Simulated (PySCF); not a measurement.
**Cs: spin, charge, geometry and surroundings**

One physical setting of the base script is moved in each run, with the edits that it forces.

The runs use PySCF 2.14.0; each script names its method and basis.

**1. The atom**

Cs: 1 atom, charge 0, spin multiplicity 2.

**2. The run that the others are compared with**

input.py

```python
from pyscf import gto, scf, mp

mol = gto.M(
    atom='Cs 0 0 0',
    basis='jorge-dzp',
    charge=0,
    spin=1,
    verbose=3,
)
mf = scf.UHF(mol)
mf.kernel()
mp.MP2(mf, frozen=18).kernel()
mf.dip_moment()
print('orbital energies (hartree):', [e[max(0, n-3):n+3].round(4) for e, n in zip(mf.mo_energy, mol.nelec)])
```

Run with:

```
python input.py
```

The log of this run is left out.

In short: E(SCF) = -7550.947445 Eh, E(MP2) − E(SCF) = -0.04804 Eh, ⟨S²⟩ = 0.750.

No relativity is included for the heavy element.

**3. Quartet**

Edit 1 changes spin (2S): 1 → 3.

input.py: that of step 2 with these lines changed.

```diff
@@ -6,3 +6,3 @@
     charge=0,
-    spin=1,
+    spin=3,
     verbose=3,
```

Run with:

```
python input.py
```

The log of the run:

```text
WARN: HOMO 0.00827896928027464 >= LUMO -0.705888880801854

WARN: HOMO -0.123191518021056 >= LUMO -0.524160866645844

WARN: HOMO -0.116716450270387 >= LUMO -0.473926539752198

WARN: HOMO -0.11419059112178 >= LUMO -0.465795094978206

WARN: HOMO -0.113317314619455 >= LUMO -0.463795836071995

WARN: HOMO -0.113208100035689 >= LUMO -0.463740089527673

WARN: HOMO -0.11319685660304 >= LUMO -0.463735118673166

WARN: HOMO -0.113196216062022 >= LUMO -0.463734005089033

WARN: HOMO -0.1131960404632 >= LUMO -0.463733641777637

WARN: HOMO -0.113196716122106 >= LUMO -0.46373552629665

WARN: HOMO -0.113196256902567 >= LUMO -0.463734089958434

WARN: HOMO -0.113196299969575 >= LUMO -0.463734224959925

converged SCF energy = -7550.43268567125  <S^2> = 3.7500611  2S+1 = 4.0000306
E(UMP2) = -7550.47710062511  E_corr = -0.0444149538650205
E(SCS-UMP2) = -7550.47326321549  E_corr = -0.0405775442463105
Dipole moment(X, Y, Z, Debye): -0.00000, -0.00000,  0.00000
orbital energies (hartree): [array([-0.8789, -0.2104, -0.1132, -0.0198, -0.0148,  0.0216]), array([-1.338 , -0.847 , -0.842 , -0.4637, -0.0223,  0.0128])]
```

Run time: 2 s. Hardware: 1 thread, shared host.

Result: E(SCF) = -7550.432686 Eh (+14.0073 eV), E(MP2) − E(SCF) = -0.04441 Eh, ⟨S²⟩ = 3.750.

This is not the lowest spin state: the same input with spin=1 ends 14.01 eV lower.

**4. Sextet**

Edit 2 changes spin (2S): 1 → 5.

input.py: that of step 2 with these lines changed.

```diff
@@ -6,3 +6,3 @@
     charge=0,
-    spin=1,
+    spin=5,
     verbose=3,
```

Run with:

```
python input.py
```

The log of the run:

```text
WARN: HOMO 0.00827896928365807 >= LUMO -0.705888880802404

WARN: HOMO -0.16967461770123 >= LUMO -0.77235620221624

WARN: HOMO -0.156809319155704 >= LUMO -0.649381856553801

WARN: HOMO -0.15382510404057 >= LUMO -0.635030243126647

WARN: HOMO -0.152795640608502 >= LUMO -0.629613960480153

WARN: HOMO -0.152867490399973 >= LUMO -0.629183960004486

WARN: HOMO -0.160889779100189 >= LUMO -0.628825738632278

WARN: HOMO -0.160695059797378 >= LUMO -0.629589245025828

WARN: HOMO -0.152606716772292 >= LUMO -0.631631257884805

WARN: HOMO -0.150713754485204 >= LUMO -0.631918970940171

WARN: HOMO -0.151011732581089 >= LUMO -0.631850822739201

WARN: HOMO -0.151039628293951 >= LUMO -0.631853371246884

WARN: HOMO -0.151030692375782 >= LUMO -0.631853707822875

converged SCF energy = -7549.77731310557  <S^2> = 8.7501535  2S+1 = 6.0000512
E(UMP2) = -7549.81990089668  E_corr = -0.0425877911146332
E(SCS-UMP2) = -7549.81588747739  E_corr = -0.0385743718182778
Dipole moment(X, Y, Z, Debye): -0.00000,  0.00000, -0.00000
orbital energies (hartree): [array([-0.2979, -0.1606, -0.151 , -0.0524,  0.002 ,  0.2254]), array([-3.6268, -1.4687, -1.0192, -0.6319, -0.6232, -0.0702])]
```

Wall time 2 s (1 thread, shared host).

This run: E(SCF) = -7549.777313 Eh (+31.8409 eV), E(MP2) − E(SCF) = -0.04259 Eh, ⟨S²⟩ = 8.750.

This is not the lowest spin state: the same input with spin=1 ends 31.84 eV lower.

**5. Charge +1 (triplet)**

Edit 3 changes charge: 0 → 1; spin (2S): 1 → 2.

input.py: that of step 2 with these lines changed.

```diff
@@ -5,4 +5,4 @@
     basis='jorge-dzp',
-    charge=0,
-    spin=1,
+    charge=1,
+    spin=2,
     verbose=3,
```

Run with:

```
python input.py
```

The log of the run:

```text
WARN: HOMO -0.0726368499303611 >= LUMO -0.705888880801854

WARN: HOMO -0.311690427891266 >= LUMO -0.655901533904533

WARN: HOMO -0.316147464436697 >= LUMO -0.604876162023013

WARN: HOMO -0.317310465625116 >= LUMO -0.597462002625131

WARN: HOMO -0.317315445696466 >= LUMO -0.596431785912537

WARN: HOMO -0.317261381571379 >= LUMO -0.596512262026046

WARN: HOMO -0.317265889502748 >= LUMO -0.596504999633463

WARN: HOMO -0.317266236677326 >= LUMO -0.59650583653242

WARN: HOMO -0.317266195424197 >= LUMO -0.596505879610635

converged SCF energy = -7550.32101033014  <S^2> = 2.0000397  2S+1 = 3.0000265
E(UMP2) = -7550.36540001968  E_corr = -0.0443896895474158
E(SCS-UMP2) = -7550.36166275994  E_corr = -0.0406524298061363

WARN: System has nonzero charge 1; the dipole moment is origin-dependent.
Location of origin: [0. 0. 0.]

Dipole moment(X, Y, Z, Debye): -0.00000, -0.00000,  0.00000
orbital energies (hartree): [array([-1.0132, -1.0132, -0.3173, -0.1158, -0.1104, -0.1104]), array([-1.4735, -0.9804, -0.9804, -0.5965, -0.1449, -0.0909])]
```

Run time: 1.9 s. Hardware: 1 thread, shared host.

This run: E(SCF) = -7550.321010 Eh (+17.0462 eV), E(MP2) − E(SCF) = -0.04439 Eh, ⟨S²⟩ = 2.000.

**6. All runs together**

| run | E(SCF) (hartree) | from base (eV) | gap, α spin (eV) | after the SCF |
| --- | --- | --- | --- | --- |
| base | -7550.947445 | 0 | 3.65 | MP2 correlation -1.307 eV |
| quartet | -7550.432686 | +14.0073 | 2.54 | MP2 correlation -1.209 eV |
| sextet | -7549.777313 | +31.8409 | 2.68 | MP2 correlation -1.159 eV |
| charge +1 (triplet) | -7550.321010 | +17.0462 | 5.48 | MP2 correlation -1.208 eV |

What this shows: Of the runs whose energies can be compared, “sextet” moves the SCF energy most (+31.841 eV). The quartet solution found lies 14.01 eV above the base doublet at this geometry and level. The sextet solution found lies 31.84 eV above the base doublet at this geometry and level. At the SCF level, going to the triplet with one electron fewer costs 17.05 eV at fixed geometry, which need not be the lowest ionisation.
